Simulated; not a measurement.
# Ba3N: a trial structure relaxed, part 2 of 2

Where does this trial cell of Ba3N go when cell and atoms are let free?

DFT PBE, scalar-relativistic, plane waves, PAW. Earlier steps stand in the parts before.

## 4. A loose first relaxation

Input file input.yaml:

```yaml
crystal:
  lattice:
    - [-3.86955753, 3.86955753, 3.86955753]
    - [3.86955753, -3.86955753, 3.86955753]
    - [3.86955753, 3.86955753, -3.86955753]
  atoms:
    - { symbol: Ba, position: [0.0, 0.5, 0.5] }
    - { symbol: Ba, position: [0.5, 0.0, 0.5] }
    - { symbol: Ba, position: [0.5, 0.5, 0.0] }
    - { symbol: "N", position: [0.0, 0.0, 0.0], spin: 1.0 }
basis:
  ecutwfc: 420
kpoints:
  mp_grid: { grid: [4, 4, 4] }
hamiltonian:
  xc: pbe
scf:
  occupations: { method: gaussian, width: 0.1 }
  lower_state_search: "off"
output:
  forces: true
  stress: true
  eigenvalues: true
  populations: true
magnetization:
  spin_polarized: true
relax:
  adjacent_minimum: "off"
  f_tol: 0.04
  max_steps: 70
  cell: { stress_tol: 0.4 }
```

On the command line:

```sh
dft run input.yaml --threads 1 --pin off --max-ram 2048MiB --backend cpu --events-out ev --progress --plain --runs-dir out
```

Standard output:

```text
Warning: RAYON_NUM_THREADS=1 ignored (pool sized by the plan → 1); use --threads N
Engine: dft, x86_64-unknown-linux-gnu
Pseudopotentials: kind: paw
Pseudopotential: Ba, paw, valence charge 10, recommended cutoff 420 eV (normal), Ba.paw
Pseudopotential: N, paw, valence charge 5, recommended cutoff 420 eV (normal), N.paw
Functional definition: PBE
  parameter kappa = 0.804
  parameter beta = 0.06672455060314922
  exchange = pbe_x(kappa = kappa, mu = beta*pi^2/3)
  correlation = pbe_c(beta = beta)
Crystal: 4 atoms, lattice volume = 231.763 Å³
Basis set: ecut = 420 eV, 4537 PW (Γ), exchange–correlation on 90×90×90 points (8 copies of the dense FFT grid, shifted against one another)
Bands: 22, of which v1, the nominal top of the filled ones, is band 18 counted from 1 (17 counted from 0)
Symmetry: 48 space group operations
Space group: Im-3m (ITA 229), of the structure as read, at distance tolerance 6.1e-5 Å
Magnetic group: BNS 229.140 (UNI 1642), of the structure as read, at distance tolerance 6.1e-5 Å
k-points: 8 of 64
Non-local potential: Ba, projectors of the file, l = 0: 3, l = 1: 2, l = 2: 2, l = 3: 2
Non-local potential: N, projectors of the file, l = 0: 2, l = 1: 2, l = 2: 1
PAW form: soft (Blöchl's): semilocal exchange-correlation on the pseudo side does not see the compensation charge
PAW one-centre angular grid: Ba, 194 points (default); XC on 64 Gauss nodes
PAW one-centre angular grid: N, 110 points (default); XC on 64 Gauss nodes
Initial density: superposition of atomic densities (chi_scale 0.1, normalization cell, long waves kept (reshape's long-wave potential 0.04 eV rms))
Starting moments: Σ|m| = 1 μB on 1 of 4 sites
Initial wavefunctions: pseudopotential atomic-orbital guess
Functional: x = pbe(κ = 0.804, μ = 0.2195149727645171), c = pbe(β = 0.06672455060314922)
SCF iter   1: F=—  HF=-18237.103737 eV  |F-HF|=—  |Δ(HF+E_count)|=         —  Δρ=7.67e-2 (↑7.67e-2 ↓4.67e-2)  dr2=9.52e1  dr2_m=5.09e-1  M=0.081 μB ∫|m|=0.098 μB  β_m=0.30  ethr=3.10e-3  ⟨swp⟩=10.7  Hψ=2276  notcnv=0
preconditioner: auto → Kerker (q_TF=auto, 1.991 Å⁻¹)  [metal: Δε(μ)=0.082 eV  Ē_g=2.037 eV  σ=0.100 eV  W_gap=0.43  n_scr=42 (ndim 8)  ℏωp=7.7 eV  f_vac=0.000  D(μ)=7.28/eV (n_scr^D=54)]
spin=Collinear: Kerker preconditioning applied to the charge; magnetization (m = ρ↑ − ρ↓) channel mixes plain (no charge-response kernel on spin).
SCF iter   2: F=—  HF=-18228.941240 eV  |F-HF|=—  |Δ(HF+E_count)|=    8.16e0  Δρ=4.14e-2 (↑2.92e-2 ↓4.14e-2)  dr2=2.06e1  dr2_m=9.08e-2  M=0.086 μB ∫|m|=0.396 μB  β_m=0.30  ethr=3.10e-3  ⟨swp⟩=9.0  Hψ=3825  notcnv=0
automatic band count: the SCF goes on with 26 bands, as 22 were too few: the levels above may hold too much charge
SCF iter   3: F=—  HF=-18227.467750 eV  |F-HF|=—  |Δ(HF+E_count)|=    1.47e0  Δρ=1.76e-2 (↑8.76e-3 ↓1.76e-2)  dr2=4.22e0  dr2_m=4.76e-2  M=0.599 μB ∫|m|=1.231 μB  β_m=1.00  ethr=3.10e-3  ⟨swp⟩=3.0  Hψ=764  notcnv=0  defer=15
SCF iter   4: F=—  HF=-18227.669776 eV  |F-HF|=—  |Δ(HF+E_count)|=   2.02e-1  Δρ=1.82e-2 (↑1.36e-2 ↓1.82e-2)  dr2=4.74e0  dr2_m=1.76e-2  M=-0.063 μB ∫|m|=1.265 μB  β_m=0.30  ethr=3.10e-3  ⟨swp⟩=2.5  Hψ=638  notcnv=0  defer=11
SCF iter   5: F=—  HF=-18227.387934 eV  |F-HF|=—  |Δ(HF+E_count)|=   2.82e-1  Δρ=6.26e-3 (↑1.35e-3 ↓6.26e-3)  dr2=1.81e-1  dr2_m=2.05e-2  M=0.162 μB ∫|m|=1.734 μB  β_m=1.00  ethr=3.10e-3  ⟨swp⟩=2.1  Hψ=627  notcnv=0  defer=9
SCF iter   6: F=—  HF=-18227.422595 eV  |F-HF|=—  |Δ(HF+E_count)|=   3.47e-2  Δρ=4.74e-3 (↑1.22e-3 ↓4.74e-3)  dr2=5.77e-2  dr2_m=1.66e-2  M=-0.061 μB ∫|m|=2.242 μB  β_m=1.00  ethr=5.18e-4  ⟨swp⟩=1.7  Hψ=543  notcnv=0  defer=10
SCF iter   7: F=—  HF=-18227.460209 eV  |F-HF|=—  |Δ(HF+E_count)|=   3.76e-2  Δρ=3.67e-3 (↑3.67e-3 ↓7.89e-4)  dr2=7.32e-2  dr2_m=6.37e-3  M=-0.329 μB ∫|m|=2.611 μB  β_m=1.00  ethr=1.65e-4  ⟨swp⟩=1.9  Hψ=547  notcnv=0  defer=10
SCF iter   8: F=—  HF=-18227.483207 eV  |F-HF|=—  |Δ(HF+E_count)|=   2.30e-2  Δρ=3.79e-3 (↑3.79e-3 ↓6.40e-4)  dr2=6.85e-2  dr2_m=6.45e-3  M=-0.470 μB ∫|m|=2.876 μB  β_m=1.00  ethr=1.65e-4  ⟨swp⟩=1.3  Hψ=456  notcnv=0  defer=13
SCF iter   9: F=—  HF=-18227.493360 eV  |F-HF|=—  |Δ(HF+E_count)|=   1.02e-2  Δρ=2.40e-3 (↑2.40e-3 ↓1.68e-3)  dr2=2.50e-3  dr2_m=8.69e-3  M=-0.527 μB ∫|m|=3.132 μB  β_m=1.00  ethr=1.65e-4  ⟨swp⟩=1.4  Hψ=429  notcnv=0  defer=13
SCF iter  10: F=—  HF=-18227.505992 eV  |F-HF|=—  |Δ(HF+E_count)|=   1.26e-2  Δρ=2.64e-3 (↑8.91e-4 ↓2.64e-3)  dr2=2.15e-2  dr2_m=6.54e-3  M=-0.556 μB ∫|m|=3.370 μB  β_m=1.00  ethr=7.13e-6  ⟨swp⟩=3.1  Hψ=719  notcnv=0  defer=13
SCF iter  11: F=—  HF=-18227.514631 eV  |F-HF|=—  |Δ(HF+E_count)|=   8.64e-3  Δρ=2.41e-3 (↑2.98e-4 ↓2.41e-3)  dr2=3.52e-2  dr2_m=3.59e-3  M=-0.579 μB ∫|m|=3.539 μB  β_m=1.00  ethr=7.13e-6  ⟨swp⟩=2.0  Hψ=517  notcnv=0  defer=13
SCF iter  12: F=—  HF=-18227.539729 eV  |F-HF|=—  |Δ(HF+E_count)|=   2.51e-2  Δρ=5.63e-3 (↑1.20e-3 ↓5.63e-3)  dr2=3.63e-1  dr2_m=1.10e-2  M=-0.476 μB ∫|m|=3.751 μB  β_m=1.00  ethr=7.13e-6  ⟨swp⟩=2.4  Hψ=606  notcnv=0  defer=13
SCF iter  13: F=—  HF=-18227.536134 eV  |F-HF|=—  |Δ(HF+E_count)|=   3.59e-3  Δρ=4.41e-3 (↑2.02e-3 ↓4.41e-3)  dr2=3.30e-1  dr2_m=3.28e-3  M=-0.456 μB ∫|m|=3.864 μB  β_m=1.00  ethr=7.13e-6  ⟨swp⟩=2.3  Hψ=561  notcnv=0  defer=13
SCF iter  14: F=—  HF=-18227.545841 eV  |F-HF|=—  |Δ(HF+E_count)|=   9.71e-3  Δρ=4.91e-3 (↑2.71e-3 ↓4.91e-3)  dr2=4.72e-1  dr2_m=2.71e-3  M=-0.418 μB ∫|m|=3.962 μB  β_m=1.00  ethr=7.13e-6  ⟨swp⟩=2.0  Hψ=500  notcnv=0  defer=13
SCF iter  15: F=—  HF=-18227.568271 eV  |F-HF|=—  |Δ(HF+E_count)|=   2.24e-2  Δρ=6.19e-3 (↑3.59e-3 ↓6.19e-3)  dr2=7.97e-1  dr2_m=3.74e-3  M=-0.349 μB ∫|m|=4.072 μB  β_m=1.00  ethr=7.13e-6  ⟨swp⟩=2.0  Hψ=485  notcnv=0  defer=13
SCF iter  16: F=—  HF=-18227.564443 eV  |F-HF|=—  |Δ(HF+E_count)|=   3.83e-3  Δρ=5.70e-3 (↑4.22e-3 ↓5.70e-3)  dr2=8.23e-1  dr2_m=1.32e-3  M=-0.323 μB ∫|m|=4.129 μB  β_m=0.30  ethr=7.13e-6  ⟨swp⟩=1.9  Hψ=468  notcnv=0  defer=13
Mixer restart at iter 16: flushing history
spin-set hold released at iteration 16 (site moments' squared step at or under half its running peak, from the soft ceiling on): the magnetisation degrees of freedom join the quasi-Newton model from the next iteration; the mixer history was flushed
SCF iter  17: F=—  HF=-18227.527736 eV  |F-HF|=—  |Δ(HF+E_count)|=   3.67e-2  Δρ=7.14e-3 (↑2.25e-3 ↓7.14e-3)  dr2=2.10e-1  dr2_m=2.36e-2  M=-0.673 μB ∫|m|=3.820 μB  β_m=0.25  ethr=7.13e-6  ⟨swp⟩=4.0  Hψ=839  notcnv=0  defer=15
SCF iter  18: F=—  HF=-18227.515690 eV  |F-HF|=—  |Δ(HF+E_count)|=   1.20e-2  Δρ=2.03e-3 (↑1.63e-3 ↓2.03e-3)  dr2=2.20e-2  dr2_m=5.36e-3  M=-0.574 μB ∫|m|=3.932 μB  β_m=0.33  ethr=7.13e-6  ⟨swp⟩=2.8  Hψ=628  notcnv=0  defer=13
SCF iter  19: F=—  HF=-18227.520565 eV  |F-HF|=—  |Δ(HF+E_count)|=   4.88e-3  Δρ=2.51e-3 (↑9.12e-4 ↓2.51e-3)  dr2=1.06e-2  dr2_m=5.66e-3  M=-0.661 μB ∫|m|=3.857 μB  β_m=0.23  ethr=7.13e-6  ⟨swp⟩=2.0  Hψ=495  notcnv=0  defer=13
SCF iter  20: F=—  HF=-18227.524058 eV  |F-HF|=—  |Δ(HF+E_count)|=   3.49e-3  Δρ=9.24e-4 (↑9.24e-4 ↓8.76e-4)  dr2=2.43e-4  dr2_m=1.65e-3  M=-0.670 μB ∫|m|=3.806 μB  β_m=0.60  ethr=7.13e-6  ⟨swp⟩=2.4  Hψ=500  notcnv=0  defer=13
SCF iter  21: F=—  HF=-18227.524893 eV  |F-HF|=—  |Δ(HF+E_count)|=   8.35e-4  Δρ=3.53e-4 (↑3.38e-4 ↓3.53e-4)  dr2=6.08e-4  dr2_m=2.03e-4  M=-0.687 μB ∫|m|=3.671 μB  β_m=0.80  ethr=6.95e-7  ⟨swp⟩=3.2  Hψ=760  notcnv=0  defer=13
SCF iter  22: F=—  HF=-18227.525910 eV  |F-HF|=—  |Δ(HF+E_count)|=   1.02e-3  Δρ=1.52e-4 (↑1.52e-4 ↓1.02e-4)  dr2=2.20e-4  dr2_m=2.23e-5  M=-0.693 μB ∫|m|=3.716 μB  β_m=0.90  ethr=6.95e-7  ⟨swp⟩=3.0  Hψ=753  notcnv=0  defer=13
SCF iter  23: F=—  HF=-18227.526035 eV  |F-HF|=—  |Δ(HF+E_count)|=   1.24e-4  Δρ=2.06e-5 (↑2.06e-5 ↓1.83e-5)  dr2=5.49e-6  dr2_m=5.18e-7  M=-0.694 μB ∫|m|=3.743 μB  β_m=0.95  ethr=6.29e-7  ⟨swp⟩=2.0  Hψ=498  notcnv=0  defer=13
SCF iter  24: F=—  HF=-18227.525969 eV  |F-HF|=—  |Δ(HF+E_count)|=   6.55e-5  Δρ=5.64e-6 (↑4.33e-6 ↓5.64e-6)  dr2=8.71e-8  dr2_m=4.08e-8  M=-0.697 μB ∫|m|=3.748 μB  β_m=0.98  ethr=2.86e-10  ⟨swp⟩=10.1  Hψ=2841  notcnv=0
iter 25 did not close the SCF: its close was put off for a magnetic moment that had not settled (scf_convergence_deferred on its scf_iter line)
SCF iter  25: F=-18227.525970 eV  HF=-18227.525970 eV  |F-HF|=4.23e-8  |Δ(HF+E_count)|=   4.90e-7  Δρ=2.28e-6 (↑1.74e-6 ↓2.28e-6)  dr2=6.51e-9  dr2_m=7.98e-9  M=-0.698 μB ∫|m|=3.749 μB  β_m=0.99  ethr=2.49e-10  ⟨swp⟩=3.4  Hψ=1638  notcnv=0
SCF iter  26: F=-18227.525970 eV  HF=-18227.525970 eV  |F-HF|=2.35e-9  |Δ(HF+E_count)|=   1.05e-7  Δρ=6.59e-7 (↑4.69e-7 ↓6.59e-7)  dr2=1.85e-9  dr2_m=5.31e-10  M=-0.698 μB ∫|m|=3.750 μB  ethr=1.86e-11  ⟨swp⟩=2.2  Hψ=1424  notcnv=0
SCF 1 converged in 26 iterations: F = -18227.525970 eV  dr2 = 1.85e-9
relax step   1: F+E_penalty+E_count = -18227.52596972 eV  Δ(F+E_penalty+E_count) = +0.000e0 eV  max|allowed force component| = 6.709e-30 eV/Å  Δτ_max = 0.0000 Å  P = -1.891 GPa  Ω = 231.763 Å³  (26 SCF iters, dr2 threshold 1.00e-7 eV, accepted)
[... from here on, the SCF cycles and remarks between the steps are left out ...]
relax step   2: F+E_penalty+E_count = -18227.77652128 eV  Δ(F+E_penalty+E_count) = -2.506e-1 eV  max|allowed force component| = 6.931e-30 eV/Å  Δτ_max = 0.0000 Å  P = -1.773 GPa  Ω = 210.596 Å³  energy of the carried Pulay correction = +5.620e-3 eV  (12 SCF iters, dr2 threshold 4.00e-7 eV, accepted)
relax step   3: F+E_penalty+E_count = -18228.18213943 eV  Δ(F+E_penalty+E_count) = -4.056e-1 eV  max|allowed force component| = 6.590e-30 eV/Å  Δτ_max = 0.0000 Å  P = -2.295 GPa  Ω = 180.370 Å³  energy of the carried Pulay correction = +1.465e-2 eV  (48 SCF iters, dr2 threshold 4.00e-7 eV, accepted)
relax step   4: F+E_penalty+E_count = -18228.56381665 eV  Δ(F+E_penalty+E_count) = -3.817e-1 eV  max|allowed force component| = 5.890e-30 eV/Å  Δτ_max = 0.0000 Å  P = -1.903 GPa  Ω = 153.185 Å³  energy of the carried Pulay correction = +2.399e-2 eV  (16 SCF iters, dr2 threshold 4.00e-7 eV, accepted)
relax step   5: F+E_penalty+E_count = -18228.71373795 eV  Δ(F+E_penalty+E_count) = -1.499e-1 eV  max|allowed force component| = 7.116e-30 eV/Å  Δτ_max = 0.0000 Å  P = +0.489 GPa  Ω = 129.012 Å³  energy of the carried Pulay correction = +3.345e-2 eV  (13 SCF iters, dr2 threshold 4.00e-7 eV, accepted)
relax step   6: F+E_penalty+E_count = -18228.71729332 eV  Δ(F+E_penalty+E_count) = -3.555e-3 eV  max|allowed force component| = 3.386e-29 eV/Å  Δτ_max = 0.0000 Å  P = -0.088 GPa  Ω = 133.315 Å³  energy of the carried Pulay correction = +3.168e-2 eV  (10 SCF iters, dr2 threshold 4.00e-7 eV, accepted)
relax step   7: F+E_penalty+E_count = -18228.71234343 eV  Δ(F+E_penalty+E_count) = +4.950e-3 eV  max|allowed force component| = 3.511e-29 eV/Å  Δτ_max = 0.0000 Å  P = -0.150 GPa  Ω = 133.315 Å³  stress off target by 1.50e-1 GPa  SCF on the basis re-selected at this cell (its energy is not comparable with the rows above)  (6 SCF iters)
basis re-selected at this cell: Δ(F+E_penalty+E_count) = +4.950e-3 eV, ΔP = -0.063 GPa vs the last step (what re-selecting the basis moved, of the pressure what is left beyond the Pulay correction that the steps carried, after the strain that the cell walked since its last selection, with what the two solves' SCF thresholds leave and, on support functions, any second-order correction that the steps lacked; it is no measure of the basis error at this ecutwfc). The dense FFT grid was sized anew with the basis: this SCF ran on 40×40×40 points, the steps before it on 45×45×45, so part of this shift can come from that change (see relax.cell in the input reference). This SCF's stress stands 1.50e-1 GPa from its target on what of the cell is left free (relax.cell.stress_tol is 4.00e-1 GPa) and its largest allowed force component is 3.51e-29 eV/Å (relax.f_tol is 4.00e-2 eV/Å): within both
SCF converged after 6 iterations
Magnetization: -1.0204 μB (16.9898 up, 18.0102 down)
Absolute magnetization: 1.0206 μB (∫|ρ↑−ρ↓|, with the PAW one-centre terms)
Spin contamination: 0.0047 ħ² per cell (⟨S²⟩ above its minimum at these occupations)
Per-site moments (μB) at R_I (Å): [(-0.14338687545739293, 1.3274859367623069), (-0.14338687545739282, 1.3274859367623069), (-0.143386875457393, 1.3274859367623069), (-0.08167661377505939, 1.3274859367623069)]
Free energy (F): -18228.712343 eV
Harris-Foulkes:  -18228.712343 eV  (|F-HF|=2.80e-10)
Internal energy: -18228.687169 eV  (E = F + TS)
E sigma→0 (E₀):  -18228.699756 eV
Entropy (-TS):   -0.025174 eV (-6.294 meV/atom)
Fermi energy:    9.129970 eV
--- Per-component energies (eV) ---
  E_band       = -135.758677
  E_kinetic    = 632.439287
  E_local      = -1034.065220  (includes V_loc(G=0)·N_el)
  E_nonlocal   = 219.356901
  E_hartree    = 327.210538
  E_xc         = -563.544309
  E_vxc        = -482.903564  (∫ρ·V_xc dr)
  E_paw        = -15803.981811  (= ΣΔE_a)
  E_vpaw       = -125.007410  (= ΣTr[D̂ρ^β])
  E_aug_tail   = 0.000076  (compensation charges beyond the density's cutoff)
  E_ewald      = -2006.102631
  E_smearing   = -0.025174  (= −TS)
  E_closure    = -0.000000  (closes the sum)
  Σ components = -18228.712343   (vs F -18228.712343, Δ=0.00e0)
--- Forces (eV/Å), atoms counted from 1 ---
  atom   1  Ba     0.00000000     0.00000000     0.00000000
  atom   2  Ba    -0.00000000    -0.00000000     0.00000000
  atom   3  Ba    -0.00000000     0.00000000    -0.00000000
  atom   4  N      0.00000000    -0.00000000     0.00000000
  max |Σ_I F_I| component: 1.07e-28 eV/Å
--- Stress (GPa, compression-positive) ---
       -0.150489      -0.000000       0.000000
        0.000000      -0.150489      -0.000000
        0.000000       0.000000      -0.150489
  P = ⅓ Tr σ = -0.1505 GPa (-1.505 kbar)
--- Band table (eV; the first three rows and the last of 16) ---
  k-point 0 ↑: bands = ["-19.9426", "-19.2088", "-19.2088", "-6.3004", "-6.3004", "-6.3004", "-4.4233", "-4.4233", "-4.4233", "-3.2904", "-3.2904", "-3.2904", "-2.4564", "7.6509", "7.6509", "7.6509", "8.0431", "8.5992", "8.5992", "8.5992", "9.1851", "9.1851", "12.1335", "14.4149", "14.4149", "14.4149"]
[... 3 lines left out ...]
--- Relaxed structure (6 steps of the walk, 6 accepted, 1 SCFs on fresh bases) ---
  F+E_penalty+E_count = -18228.71234343 eV   max|allowed force component| = 3.511e-29 eV/Å   (the final SCF, on the basis selected at the relaxed cell)
  cell:  # Å, volume = 133.3147 Å³
    - [-3.2181477254843807, 3.2181477254843807, 3.2181477254843807]
    - [3.2181477254843807, -3.2181477254843807, 3.2181477254843807]
    - [3.2181477254843807, 3.2181477254843807, -3.2181477254843807]
  atoms:
    - { symbol: Ba, position: [-3.040138988066559e-34, 0.5000000000000001, 0.5000000000000001] }
    - { symbol: Ba, position: [0.5000000000000001, -1.8664011957421887e-34, 0.5000000000000001] }
    - { symbol: Ba, position: [0.5000000000000001, 0.5000000000000001, -2.8315343512841876e-34] }
    - { symbol: N, position: [3.888384542843589e-37, -5.0873031117908086e-36, -4.504045430317946e-36] }
--- Löwdin populations: 4 sites ---
  site symbol       q [e]    m [muB]
     0     Ba      8.4204    -0.0428
     1     Ba      8.4204    -0.0428
     2     Ba      8.4204    -0.0428
     3      N      6.2745    -0.0794
  spilling = 0.098977 (of n_electrons = 35.000000)
```

Run time: 90 s. Hardware: 1 thread of Intel Xeon Platinum 8275CL at 3.00GHz (Skylake/Cascade Lake), shared host; peak memory 0.58 GiB.

Step by step:

```csv
step,energy from step 1 (eV/cell),largest force component (eV/Å),pressure (GPa),volume (Å³)
1,0.0000,0.0000,-1.89,231.76
2,-0.2506,0.0000,-1.77,210.60
3,-0.6562,0.0000,-2.30,180.37
4,-1.0378,0.0000,-1.90,153.19
5,-1.1878,0.0000,0.49,129.01
6,-1.1913,0.0000,-0.09,133.31
7,-1.1864,0.0000,-0.15,133.31
```

Step 1 is the start. Step 7 repeats the geometry before it on a plane-wave basis chosen anew for that cell, so its energy need not be comparable with the rows above.

Lengths and angles in the start's conventional setting:

|  | before | after | change |
| --- | --- | --- | --- |
| a (Å) | 7.739 | 6.436 | -16.8 % |
| b (Å) | 7.739 | 6.436 | -16.8 % |
| c (Å) | 7.739 | 6.436 | -16.8 % |
| volume (Å³/atom) | 57.94 | 33.33 | -42.5 % |
| shortest distance (Å) | 3.870 | 3.218 | -16.8 % |
| space group (0.01 Å) | Im-3m | Im-3m | same |

Forces and stress were held to the start's 48 operations: a distortion of lower symmetry was not tested.

Per atom:

| atom | moment in the atom's sphere (μB) | Löwdin electrons |
| --- | --- | --- |
| Ba1 | -0.14 | 8.42 |
| Ba2 | -0.14 | 8.42 |
| Ba3 | -0.14 | 8.42 |
| N4 | -0.08 | 6.27 |

The Löwdin counts miss 3.46 of the 35 electrons, which the atomic orbitals do not span, so they are no charges.

## 5. Final relaxation

The end of the coarse run is made exact in the group found at a tolerance of 0.06 Å and reduced to its primitive cell.

Input file input.yaml:

```yaml
crystal:
  lattice:
    - [-3.2181477255, 3.2181477255, 3.2181477255]
    - [3.2181477255, -3.2181477255, 3.2181477255]
    - [3.2181477255, 3.2181477255, -3.2181477255]
  atoms:
    - { symbol: Ba, position: [0.0, 0.5, 0.5], spin: -0.16 }
    - { symbol: Ba, position: [0.5, 0.0, 0.5], spin: -0.16 }
    - { symbol: Ba, position: [0.5, 0.5, 0.0], spin: -0.16 }
    - { symbol: "N", position: [0.0, 0.0, 0.0] }
basis:
  ecutwfc: 420
kpoints:
  mp_grid: { grid: [10, 10, 10] }
hamiltonian:
  xc: pbe
scf:
  occupations: { method: gaussian, width: 0.1 }
output:
  forces: true
  stress: true
  eigenvalues: true
  populations: true
magnetization:
  spin_polarized: true
relax:
  adjacent_minimum: "off"
  f_tol: 0.01
  max_steps: 80
  cell: { stress_tol: 0.05 }
```

On the command line:

```sh
dft run input.yaml --threads 1 --pin off --max-ram 2048MiB --backend cpu --events-out ev --progress --plain --runs-dir out
```

Standard output (excerpt; [...] marks lines left out):

```text
Warning: RAYON_NUM_THREADS=1 ignored (pool sized by the plan → 1); use --threads N
[...]
[... 4 set-up lines as earlier in the session ...]
[...]
Crystal: 4 atoms, lattice volume = 133.315 Å³
Basis set: ecut = 420 eV, 2587 PW (Γ), exchange–correlation on 80×80×80 points (8 copies of the dense FFT grid, shifted against one another)
Bands: 22, of which v1, the nominal top of the filled ones, is band 18 counted from 1 (17 counted from 0)
[... 1 set-up line as earlier in the session ...]
Space group: Im-3m (ITA 229), of the structure as read, at distance tolerance 5.1e-5 Å
Magnetic group: BNS 229.140 (UNI 1642), of the structure as read, at distance tolerance 5.1e-5 Å
k-points: 47 of 1000
[...]
Starting moments: Σ|m| = 0.48 μB on 3 of 4 sites
[...]
[... band rows left out ...]
[...]
--- Relaxed structure (3 steps of the walk, 3 accepted, 1 SCFs on fresh bases) ---
  F+E_penalty+E_count = -18228.66739944 eV   max|allowed force component| = 6.887e-30 eV/Å   (the final SCF, on the basis selected at the relaxed cell)
  cell:  # Å, volume = 131.7061 Å³
    - [-3.2051516379255256, 3.2051516379255256, 3.2051516379255256]
    - [3.2051516379255256, -3.2051516379255256, 3.2051516379255256]
    - [3.2051516379255256, 3.2051516379255256, -3.2051516379255256]
  atoms:
    - { symbol: Ba, position: [-1.1476589800934025e-35, 0.5, 0.5] }
    - { symbol: Ba, position: [0.5, -4.828328397954937e-35, 0.5] }
    - { symbol: Ba, position: [0.5, 0.5, 8.05557111008568e-36] }
    - { symbol: N, position: [-4.6131225954458523e-35, 2.4187723878744875e-34, 2.1818823086478623e-34] }
--- Löwdin populations: 4 sites ---
  site symbol       q [e]    m [muB]
     0     Ba      8.4062    -0.0570
     1     Ba      8.4062    -0.0570
     2     Ba      8.4062    -0.0570
     3      N      6.2704    -0.0317
  spilling = 0.100314 (of n_electrons = 35.000000)
```

Run time: 1.8 min. Hardware: 1 thread of Intel Xeon Platinum 8275CL at 3.00GHz (Skylake/Cascade Lake), shared host; peak memory 0.66 GiB.

Relaxation path:

| step | energy from step 1 (eV/cell) | largest force component (eV/Å) | pressure (GPa) | volume (Å³) |
| --- | --- | --- | --- | --- |
| 1 | 0.0000 | 0.0000 | -0.20 | 133.31 |
| 2 | -0.0013 | 0.0000 | -0.06 | 132.23 |
| 3 | -0.0017 | 0.0000 | 0.00 | 131.71 |
| 4 | -0.0010 | 0.0000 | -0.01 | 131.71 |

Step 1 is the start. Step 4 repeats the geometry before it on a plane-wave basis chosen anew for that cell, so its energy need not be comparable with the rows above.

Lengths and angles in the start's conventional setting:

|  | before | after | change |
| --- | --- | --- | --- |
| a (Å) | 6.436 | 6.410 | -0.4 % |
| b (Å) | 6.436 | 6.410 | -0.4 % |
| c (Å) | 6.436 | 6.410 | -0.4 % |
| volume (Å³/atom) | 33.33 | 32.93 | -1.2 % |
| shortest distance (Å) | 3.218 | 3.205 | -0.4 % |
| space group (0.01 Å) | Im-3m | Im-3m | same |

The run keeps the 48 symmetry operations of the start, so it could not have lowered the symmetry.

Site by site:

| atom | moment in the atom's sphere (μB) | Löwdin electrons |
| --- | --- | --- |
| Ba1 | -0.14 | 8.41 |
| Ba2 | -0.14 | 8.41 |
| Ba3 | -0.14 | 8.41 |
| N4 | -0.03 | 6.27 |

The Löwdin counts miss 3.51 of the 35 electrons, which the atomic orbitals do not span, so they are no charges.

## 6. Results

This closing draws on all 2 parts. Changes of volume or cell count from the first structure of part 1.

| quantity | value |
| --- | --- |
| symmetry at the end (tolerance 0.05 Å) | space group Im-3m (No. 229) |
| conventional cell | a = 6.410 Å, b = 6.410 Å, c = 6.410 Å, α = 90.00°, β = 90.00°, γ = 90.00° |
| volume | 32.93 Å³/atom |
| energy over the elements (uncorrected; H, N, O, F and Cl as molecules) | +0.99 eV/atom |
| gap on the mesh | none (metal) |
| total moment | -0.94 μB/cell |

What this shows: The space group Im-3m (No. 229) is kept, and the volume per atom shrinks by 43.2 % from the first guess. The formation energy is positive, so the separate elements lie lower. No finished test with a distortion of lower symmetry is shown, so the end may be a saddle point. Other magnetic orders were not searched.
